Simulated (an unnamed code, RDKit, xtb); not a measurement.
# C4H9GaS: which of the isomers drawn lies lowest?, part 2 of 2

Which of a sample of isomers of C4H9GaS is the most stable in the gas at 298.15 K, and what are its properties? The sample is small against all isomers, and the most stable one of this formula need not be in it.

xtb, the unnamed code and PySCF; isolated molecules. Earlier steps stand in the parts before.

## 10. c127b at MP2/def2-TZVPP

Input file input.yaml:

```yaml
basis:
  gaussian:
    orbitals: def2-TZVPP
crystal:
  periodic: [false, false, false]
  atoms:
    - {symbol: C, position_ang: [2.194576, -0.510120, -0.133699]}
    - {symbol: C, position_ang: [1.040662, -1.173445, 0.029586]}
    - {symbol: C, position_ang: [-0.184663, -0.654220, 0.695643]}
    - {symbol: C, position_ang: [-3.427943, 0.396795, -0.293780]}
    - {symbol: Ga, position_ang: [-1.493773, 0.139407, -0.606661]}
    - {symbol: S, position_ang: [-0.618798, 0.837209, -2.525060]}
    - {symbol: H, position_ang: [2.339349, 0.496146, 0.274046]}
    - {symbol: H, position_ang: [3.036663, -0.955184, -0.669490]}
    - {symbol: H, position_ang: [0.957683, -2.177569, -0.407153]}
    - {symbol: H, position_ang: [-0.713425, -1.436128, 1.264389]}
    - {symbol: H, position_ang: [0.049920, 0.166242, 1.396643]}
    - {symbol: H, position_ang: [-3.900147, -0.557533, -0.010739]}
    - {symbol: H, position_ang: [-3.931393, 0.792772, -1.187330]}
    - {symbol: H, position_ang: [-3.580572, 1.103165, 0.538659]}
    - {symbol: H, position_ang: [0.628489, 0.422132, -2.185926]}
correlation:
  method: mp2
  frozen_orbitals: {Ga: 9, H: 0, C: 1, S: 5}
```

Started as:

```bash
$ dft run input.yaml --threads 2 --pin off --max-ram 5220MiB --events-out events.jsonl --progress --plain --runs-dir runs
```

The log of the run:

```text
Warning: RAYON_NUM_THREADS=2 ignored (pool sized by the plan → 2); use --threads N
Functional definition: HF
  name "HF"
  exchange = exact_x
  correlation = 0
1996 factors; integrals over basis functions are off by at most 1.1e-3 eV
mean field evaluation 1: about -67413.6325 eV, gradient 4.1e1 eV
mean field evaluation 2: about -67413.8588 eV, gradient 4.1e1 eV
mean field evaluation 4: about -67418.4484 eV, gradient 5.2e0 eV
mean field evaluation 8: about -67418.5280 eV, gradient 3.6e-1 eV
mean field -67418.52883211 eV, -2477.5852366598 hartree, gradient 2.1e-6 eV, S^2 0.000000; 0 other end points of the search recorded, 0 dependent functions left out
18 core orbitals not correlated: weight in the atoms' cores, before any rotation towards them, 1.000 or more for the frozen orbitals, at most 0.000 for the correlated occupied ones
reference -67418.52883211 eV, -2477.5852366598 hartree; 22, 22 occupied and 300, 300 virtual orbitals, 1996 factors
second order -29.59998284 eV of doubles, -0.00000000 eV of singles
Total energy: -67448.12881495 eV, -2478.6730159655 hartree
```

Run time: 21 s. Hardware: 2 threads of Intel Xeon at 2.70GHz, shared host; peak memory 1.2 GiB.

## 11. c915c at CCSD(T)/def2-SVP

Input file input.yaml:

```yaml
crystal:
  periodic: [false, false, false]
  atoms:
    - {symbol: C, position_ang: [1.309897, 1.979006, 2.053995]}
    - {symbol: C, position_ang: [1.727787, 1.645792, 0.822176]}
    - {symbol: C, position_ang: [2.566920, 0.471983, 0.455585]}
    - {symbol: C, position_ang: [-0.091613, -1.469989, 1.209550]}
    - {symbol: Ga, position_ang: [1.457784, -1.150131, 0.016586]}
    - {symbol: S, position_ang: [-1.137662, -0.373117, 0.111631]}
    - {symbol: H, position_ang: [0.673757, 2.851469, 2.223602]}
    - {symbol: H, position_ang: [1.604801, 1.399216, 2.935295]}
    - {symbol: H, position_ang: [1.394702, 2.269655, -0.018161]}
    - {symbol: H, position_ang: [3.224384, 0.692303, -0.398620]}
    - {symbol: H, position_ang: [3.200273, 0.155510, 1.302875]}
    - {symbol: H, position_ang: [1.693074, -2.081859, -1.224359]}
    - {symbol: H, position_ang: [-0.549197, -2.466806, 1.176142]}
    - {symbol: H, position_ang: [-0.102062, -1.083049, 2.235644]}
    - {symbol: H, position_ang: [-0.702338, 0.796379, 0.642595]}
basis:
  gaussian:
    orbitals: def2-SVP
total_charge: 0
correlation:
  method: ccsd_t
  frozen_orbitals: {Ga: 9, H: 0, C: 1, S: 5}
```

Started as:

```bash
$ dft run input.yaml --threads 2 --pin off --max-ram 5220MiB --events-out events.jsonl --progress --plain --runs-dir runs
```

The log of the run, cut to the lines that bear on the results:

```text
Warning: RAYON_NUM_THREADS=2 ignored (pool sized by the plan → 2); use --threads N
[... 2 set-up lines as earlier in the session ...]
[...]
1534 factors; integrals over basis functions are off by at most 1.4e-3 eV
[...]
mean field -67401.54265489 eV, -2476.9610061605 hartree, gradient 1.8e-6 eV, S^2 0.000000; 0 other end points of the search recorded, 0 dependent functions left out
18 core orbitals not correlated: weight in the atoms' cores, before any rotation towards them, 1.000 or more for the frozen orbitals, at most 0.000 for the correlated occupied ones
reference -67401.54265489 eV, -2476.9610061605 hartree; 22, 22 occupied and 111, 111 virtual orbitals, 1534 factors
second order -24.71404148 eV of doubles, -0.00000000 eV of singles
cycle   1  -25.34057085 eV  change   -6.3e-1 eV  update   1.2e-1
[...]
cycle   9  -26.28745943 eV  change   -6.2e-6 eV  update   3.8e-5
perturbative correction -0.94303728 eV, -0.0346559808 hartree
Total energy: -67428.77315160 eV, -2477.9617084572 hartree
```

Run time: 54 s. Hardware: 2 threads of Intel Xeon at 2.70GHz, shared host; peak memory 1.3 GiB.

## 12. Putting it together

Energies in kcal/mol from c127b; G adds the thermal terms to the CCSD(T)/def2-SVP + MP2/def2-TZVPP - MP2/def2-SVP energy. The columns left of the relaxed level are at the tight-binding geometries.

| label | SMILES | spin | GFN2-xTB | HF/STO-3G | r2SCAN-D4/def2-SVP | B3LYP-D3(BJ)/def2-SVP | HF/def2-SVP | MP2/def2-SVP | CCSD(T)/def2-SVP + MP2/def2-TZVPP - MP2/def2-SVP | G | share at equilibrium | T1 |
| --- | --- | --- | --- | --- | --- | --- | --- | --- | --- | --- | --- | --- |
| c127b | C=C[CH2][Ga]([CH3])[SH] | singlet | 0.0 | 0.0 | 0.0 | 0.0 | 0.0 | 0.0 | 0.0 | 0.0 | 100.0 % | 0.012 |
| c915c | [CH2][CH][CH2][GaH]1[CH2][SH]1 ‡ | singlet | 35.0 | 27.7 | 36.6 | 36.2 | 41.6 | 38.4 | 36.7 | 36.1 | < 0.1 % | 0.012 |
| c915b | C=C[CH2][GaH][CH2]S | singlet | 38.8 | 42.7 | 43.6 | 39.3 | 42.6 | 40.9 | 39.1 | 36.6 | < 0.1 % | 0.011 |

‡ marks the bonded skeleton alone, with all bonds drawn single: no Lewis structure was assigned that passes a check against the bond lengths.

Lowest found: c127b, `C=C[CH2][Ga]([CH3])[SH]`, a singlet. Bond lengths: C1–C2 1.341 Å, C2–C3 1.488 Å, C3–Ga5 2.010 Å, C4–Ga5 1.976 Å, Ga5–S6 2.221 Å, C1–H7 1.095 Å, C1–H8 1.093 Å, C2–H9 1.098 Å, C3–H10 1.102 Å, C3–H11 1.104 Å, C4–H12 1.102 Å, C4–H13 1.099 Å, C4–H14 1.102 Å, S6–H15 1.358 Å. Some angles: C1–C2–C3 126.2°, C2–C3–Ga5 112.6°, C3–Ga5–C4 125.9°, C3–Ga5–S6 115.3°, C4–Ga5–S6 118.8°, C1–C2–H9 118.0°, C3–C2–H9 115.8°, C2–C1–H7 121.5°, C2–C1–H8 121.4°, C2–C3–H10 112.2°.

```xyz
15

C     2.1946   -0.5101   -0.1337
C     1.0407   -1.1734    0.0296
C    -0.1847   -0.6542    0.6956
C    -3.4279    0.3968   -0.2938
Ga   -1.4938    0.1394   -0.6067
S    -0.6188    0.8372   -2.5251
H     2.3393    0.4961    0.2740
H     3.0367   -0.9552   -0.6695
H     0.9577   -2.1776   -0.4072
H    -0.7134   -1.4361    1.2644
H     0.0499    0.1662    1.3966
H    -3.9001   -0.5575   -0.0107
H    -3.9314    0.7928   -1.1873
H    -3.5806    1.1032    0.5387
H     0.6285    0.4221   -2.1859
```

## 13. What came out

The summary covers parts 1 to 2.

| quantity | value |
| --- | --- |
| lowest structure found | C=C[CH2][Ga]([CH3])[SH], singlet |
| next finalist | [CH2][CH][CH2][GaH]1[CH2][SH]1 ‡, singlet, 36.1 kcal/mol higher in G |
| share at equilibrium, among the finalists | 100.0 % |
| funnel | 11 starts, 10 minima at GFN2-xTB from these starts (12 with those found later), 7 screening runs, 3 relaxed, 3 ranked |

The search ends on `C=C[CH2][Ga]([CH3])[SH]`. The margin of 36.1 kcal/mol over the next finalist is beyond the usual error of the last level; it says nothing of structures that weren't ranked. GFN2-xTB, HF/STO-3G, r2SCAN-D4/def2-SVP, B3LYP-D3(BJ)/def2-SVP, HF/def2-SVP and MP2/def2-SVP already put its bonding pattern lowest among the structures in one piece. One minimum inside the window was never screened. Lowest found is not proven lowest: the search is finite, and each finalist counts with one conformer. Only 3 drawn patterns were tried, so whole families of isomers are missing, and the result ranks this sample alone.

‡ marks the bonded skeleton alone, with all bonds drawn single: no Lewis structure was assigned that passes a check against the bond lengths.
